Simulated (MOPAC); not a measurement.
# Si3F8: a chain of runs

Wanted: a structure relaxation (singlet Si3F8, PM6), then the harmonic vibrations (singlet Si3F8, PM6), then the charge distribution (singlet Si3F8, PM6), then the vertical excitations (singlet Si3F8, INDO/S(20 orbitals)), then a single-point energy (triplet Si3F8, PM6), then a structure relaxation (triplet Si3F8, PM6) of F8Si3. 

The calculation is run with MOPAC 23.2.5.

4 further runs of the same task are left out: 1 that didn't finish, 3 set aside as unsound or not needed.

## Step 1: Starting point

Si3F8 has 11 atoms, charge 0, and is taken as a singlet. The coordinates come from a GFN2-xTB relaxation. The run starts from this shape.

Bond lengths: Si1–F2 1.584 Å, Si1–F3 1.586 Å, Si1–F4 1.583 Å, Si1–Si5 2.273 Å, Si5–F6 1.600 Å, Si5–F7 1.601 Å, Si5–Si8 2.273 Å, Si8–F9 1.585 Å, Si8–F10 1.585 Å, Si8–F11 1.583 Å. Some angles: F2–Si1–F3 104.0°, F2–Si1–F4 103.5°, F2–Si1–Si5 115.3°, F3–Si1–F4 104.0°, F3–Si1–Si5 110.3°, F4–Si1–Si5 118.3°, Si1–Si5–F6 109.1°, Si1–Si5–F7 109.1°, Si1–Si5–Si8 119.1°, F6–Si5–F7 99.7°.

## Step 2: A structure relaxation at PM6 (COSMO methanol) (run 1)

job.mop reads:

```
PM6 EPS=32.6 CYCLES=300 GNORM=0.1 EF AUX(PRECISION=6) THREADS=1
Si3F8

Si     1.702340 +1     0.205850 +1    -0.995340 +1
F      2.748610 +1     1.196000 +1    -0.336100 +1
F      0.961210 +1     1.096930 +1    -2.078200 +1
F      2.607830 +1    -0.768360 +1    -1.854500 +1
Si     0.193590 +1    -0.708770 +1     0.438490 +1
F      0.876110 +1    -0.881990 +1     1.875330 +1
F     -0.026300 +1    -2.247260 +1     0.056000 +1
Si    -1.834790 +1     0.285330 +1     0.691750 +1
F     -1.701300 +1     1.820820 +1     1.062620 +1
F     -2.692320 +1     0.282670 +1    -0.640780 +1
F     -2.834970 +1    -0.281210 +1     1.780730 +1
```

On the command line:

```console
mopac job.mop
```

job.out:

```text
MOPAC v23.2.5
PM6 CALCULATION RESULTS
[...]
 *  GNORM      - EXIT WHEN GRADIENT NORM DROPS BELOW 0.100
[...]
           Empirical Formula: Si3 F8  =    11 atoms
      MOLECULAR POINT GROUP   :   C1
[...]
 CYCLE:     1 TIME:   0.035 TIME LEFT:  2.00D  GRAD.:    53.953 HEAT: -761.4534
[...]
 CYCLE:   103 TIME:   0.020 TIME LEFT:  2.00D  GRAD.:     1.318 HEAT: -779.8176
[...]
     SCF FIELD WAS ACHIEVED
[...]
          FINAL HEAT OF FORMATION =       -779.81762 KCAL/MOL =   -3262.75692 KJ/MOL
          VAN DER WAALS AREA      =        173.87 SQUARE ANGSTROMS
          DIELECTRIC ENERGY       =         -0.17060 EV
          COSMO AREA              =        173.87 SQUARE ANGSTROMS
          COSMO VOLUME            =        184.97 CUBIC ANGSTROMS
          GRADIENT NORM           =          1.31823          =       0.39746 PER ATOM
          IONIZATION POTENTIAL    =          9.031313 EV
          HOMO LUMO ENERGIES (EV) =         -9.031 -1.430
          NO. OF FILLED LEVELS    =         34
          MOLECULAR WEIGHT        =        236.2437         POINT GROUP:  C2v
[...]
              NET ATOMIC CHARGES AND DIPOLE CONTRIBUTIONS
  ATOM NO.   TYPE          CHARGE      No. of ELECS.   s-Pop       p-Pop       d-Pop
    1         Si           0.788907        3.2111     1.02930     0.81327     1.36852
    2          F          -0.299405        7.2994     1.93033     5.36908
    3          F          -0.292514        7.2925     1.92997     5.36255
    4          F          -0.302918        7.3029     1.93042     5.37250
    5         Si           0.859586        3.1404     1.06503     0.97096     1.10442
    6          F          -0.322565        7.3226     1.93106     5.39151
    7          F          -0.326159        7.3262     1.93133     5.39483
    8         Si           0.788872        3.2111     1.02782     0.81329     1.37002
    9          F          -0.298034        7.2980     1.93017     5.36787
   10          F          -0.293194        7.2932     1.92980     5.36339
   11          F          -0.302577        7.3026     1.93047     5.37211
 DIPOLE           X         Y         Z       TOTAL
 POINT-CHG.     0.001    -0.182     0.059     0.192
 HYBRID        -0.035     0.269    -0.101     0.290
 SUM           -0.034     0.087    -0.041     0.102
[...]
 * JOB ENDED NORMALLY *
[...]
```

Run time: 3.6 s. Hardware: 1 thread of Arm Neoverse N1, shared host.

Steps, from the record of the run:

```
step  energy from the first frame kept (eV)  largest force (eV/Å)
   0                                 0.0000                1.4816
   5                                -0.5574                1.5319
  10                                -0.7199                0.2577
  15                                -0.7744                0.0768
  20                                -0.7775                0.0742
  25                                -0.7802                0.0429
  30                                -0.7820                0.0225
  35                                -0.7822                0.0246
  40                                -0.7824                0.0232
  45                                -0.7833                0.0700
  50                                -0.7904                0.0408
  55                                -0.7938                0.0196
  60                                -0.7944                0.0199
  65                                -0.7948                0.0357
  70                                -0.7944                0.0129
  75                                -0.7947                0.0069
  80                                -0.7957                0.0494
  85                                -0.7964                0.0255
  90                                -0.7952                0.0067
  95                                -0.7963                0.0086
 100                                -0.7961                0.0117
 102                                -0.7963                0.0318
```

After the run. Bond lengths: Si1–F2 1.579 Å, Si1–F3 1.577 Å, Si1–F4 1.578 Å, Si1–Si5 2.058 Å, Si5–F6 1.591 Å, Si5–F7 1.593 Å, Si5–Si8 2.058 Å, Si8–F9 1.578 Å, Si8–F10 1.575 Å, Si8–F11 1.579 Å. Some angles: F2–Si1–F3 111.4°, F2–Si1–F4 113.0°, F2–Si1–Si5 105.9°, F3–Si1–F4 112.9°, F3–Si1–Si5 106.1°, F4–Si1–Si5 107.1°, Si1–Si5–F6 106.6°, Si1–Si5–F7 107.5°, Si1–Si5–Si8 118.5°, F6–Si5–F7 109.2°.

## Step 3: Vibrational wavenumbers at PM6 (COSMO methanol) (run 2)

mol.mop reads:

```
PM6 FORCE THERMO SINGLET EPS=32.6 AUX(PRECISION=6) T=10M THREADS=1
job F8Si3

Si     1.500080 1     0.204245 1    -0.967409 1
F      1.936331 1     1.559141 1    -0.284156 1
F      0.735828 1     0.464010 1    -2.321627 1
F      2.691932 1    -0.818418 1    -1.122753 1
Si     0.129251 1    -0.654306 1     0.305223 1
F      0.877320 1    -0.888487 1     1.690146 1
F     -0.283187 1    -2.063220 1    -0.313669 1
Si    -1.611664 1     0.367413 1     0.705668 1
F     -1.177159 1     1.750348 1     1.329377 1
F     -2.320680 1     0.577062 1    -0.685223 1
F     -2.468659 1    -0.526907 1     1.684155 1
```

On the command line:

```console
mopac mol.mop
```

mol.out:

```text
MOPAC v23.2.5
PM6 CALCULATION RESULTS
[...]
           Empirical Formula: Si3 F8  =    11 atoms
      MOLECULAR POINT GROUP   :   C2v
[...]
 DIPOLE           X         Y         Z       TOTAL
 POINT-CHG.    -0.100    -0.147     0.021     0.179
 HYBRID         0.169     0.231    -0.008     0.286
 SUM            0.069     0.083     0.013     0.109
          GRADIENT NORM =   7.06511
[...]
           GRADIENT NORM SHOULD BE LESS THAN ABOUT 1.0 FOR THERMO
[...]
         ENERGY IS NOT MEANINGFULL. ZERO POINT ENERGY PRINTED
[...]
 FREQUENCY           -22.05         Si 8 -- F 11         +15.6% (-99.9%)      0.0%
[...]
 FREQUENCY           -17.18         Si 1 -- Si 5         +20.9% (-99.9%)      0.0%
[...]
 FREQUENCY           735.40         Si 8 -- F 11         +20.8% ( 63.7%)     99.2%
[...]
 FREQUENCY           735.46         Si 1 -- F  3         +17.4% ( 57.0%)     85.9%
[...]
 FREQUENCY           753.15         Si 1 -- F  4         +18.5% ( 59.3%)     95.2%
[...]
 FREQUENCY           766.72         Si 5 -- F  7         +20.6% ( 62.2%)     83.6%
[...]
   TEMP. (K)   PARTITION FUNCTION   H.O.F.    ENTHALPY  HEAT CAPACITY ENTROPY
                                   KCAL/MOL   CAL/MOLE    CAL/K/MOL  CAL/K/MOL
 298.00  VIB.     0.3547D+07                  7787.9654    41.2056    56.1043
         ROT.     0.7769D+06                   888.2803     2.9808    29.9334
         INT.     0.2756D+13                  8676.2457    44.1864    86.0377
         TRA.     0.3510D+28                  1480.4672     4.9680    42.2784
         TOT.                     -780.068   10156.7129    49.1544   128.3160
 200.00  VIB.     0.3386D+05                  4058.8145    34.3549    41.0207
         ROT.     0.4272D+06                   596.1613     2.9808    28.7447
[...]
           FORCE CONSTANT IN CARTESIAN COORDINATES (Millidynes/A)
    ATOM   CHEMICAL       X               Y               Z
   NUMBER   SYMBOL  FORCE CONSTANT  FORCE CONSTANT  FORCE CONSTANT
      1      Si        4.818711        4.728860        4.031466
      2       F        3.074953        0.198025        0.208432
      3       F        0.628214        2.644010        0.209187
      4       F        0.598663        1.215978        1.673986
      5      Si        4.767696        4.329818        3.710263
      6       F        0.580895        2.752051        0.237280
      7       F        3.133968        0.201826        0.234432
      8      Si        4.819261        4.647374        4.112401
      9       F        3.074975        0.201331        0.205105
     10       F        0.628174        2.643427        0.209810
[...]
 * JOB ENDED NORMALLY *
[...]
```

Wall time 0.83 s (1 thread of Arm Neoverse N1, shared host).

## Step 4: The charge distribution at PM6 (COSMO methanol) (run 3)

calc.mop reads:

```
PM6 1SCF ENPART EPS=32.6 VECTORS AUX(PRECISION=6) T=10M THREADS=1
F8Si3

Si     1.500080 1     0.204245 1    -0.967409 1
F      1.936331 1     1.559141 1    -0.284156 1
F      0.735828 1     0.464010 1    -2.321627 1
F      2.691932 1    -0.818418 1    -1.122753 1
Si     0.129251 1    -0.654306 1     0.305223 1
F      0.877320 1    -0.888487 1     1.690146 1
F     -0.283187 1    -2.063220 1    -0.313669 1
Si    -1.611664 1     0.367413 1     0.705668 1
F     -1.177159 1     1.750348 1     1.329377 1
F     -2.320680 1     0.577062 1    -0.685223 1
F     -2.468659 1    -0.526907 1     1.684155 1
```

On the command line:

```console
mopac calc.mop
```

calc.out:

```text
MOPAC v23.2.5
PM6 CALCULATION RESULTS
[...]
           Empirical Formula: Si3 F8  =    11 atoms
      MOLECULAR POINT GROUP   :   C2v
[...]
     SCF FIELD WAS ACHIEVED
[...]
          FINAL HEAT OF FORMATION =       -779.81763 KCAL/MOL =   -3262.75697 KJ/MOL
          VAN DER WAALS AREA      =        173.87 SQUARE ANGSTROMS
          DIELECTRIC ENERGY       =         -0.17060 EV
          COSMO AREA              =        173.87 SQUARE ANGSTROMS
          COSMO VOLUME            =        184.97 CUBIC ANGSTROMS
          IONIZATION POTENTIAL    =          9.031313 EV
          HOMO LUMO ENERGIES (EV) =         -9.031 -1.430
          NO. OF FILLED LEVELS    =         34
          MOLECULAR WEIGHT        =        236.2437         POINT GROUP:  C2v
[...]
              NET ATOMIC CHARGES AND DIPOLE CONTRIBUTIONS
  ATOM NO.   TYPE          CHARGE      No. of ELECS.   s-Pop       p-Pop       d-Pop
    1         Si           0.788902        3.2111     1.02930     0.81327     1.36852
    2          F          -0.299405        7.2994     1.93033     5.36908
    3          F          -0.292511        7.2925     1.92997     5.36254
    4          F          -0.302918        7.3029     1.93042     5.37250
    5         Si           0.859587        3.1404     1.06503     0.97096     1.10443
    6          F          -0.322561        7.3226     1.93106     5.39150
    7          F          -0.326157        7.3262     1.93133     5.39483
    8         Si           0.788865        3.2111     1.02782     0.81329     1.37003
    9          F          -0.298033        7.2980     1.93017     5.36787
   10          F          -0.293191        7.2932     1.92980     5.36339
   11          F          -0.302577        7.3026     1.93047     5.37211
 DIPOLE           X         Y         Z       TOTAL
 POINT-CHG.     0.001    -0.182     0.059     0.192
 HYBRID        -0.035     0.269    -0.101     0.290
 SUM           -0.034     0.087    -0.041     0.102
[...]
 * JOB ENDED NORMALLY *
[...]
```

It took 0.06 s on 1 thread of Arm Neoverse N1, shared host.

Atomic charges (e):

```
atom  program's own
 Si1         +0.789
  F2         -0.299
  F3         -0.293
  F4         -0.303
 Si5         +0.860
  F6         -0.323
  F7         -0.326
 Si8         +0.789
  F9         -0.298
 F10         -0.293
 F11         -0.303
```

(Continued in part 2 of 2.)
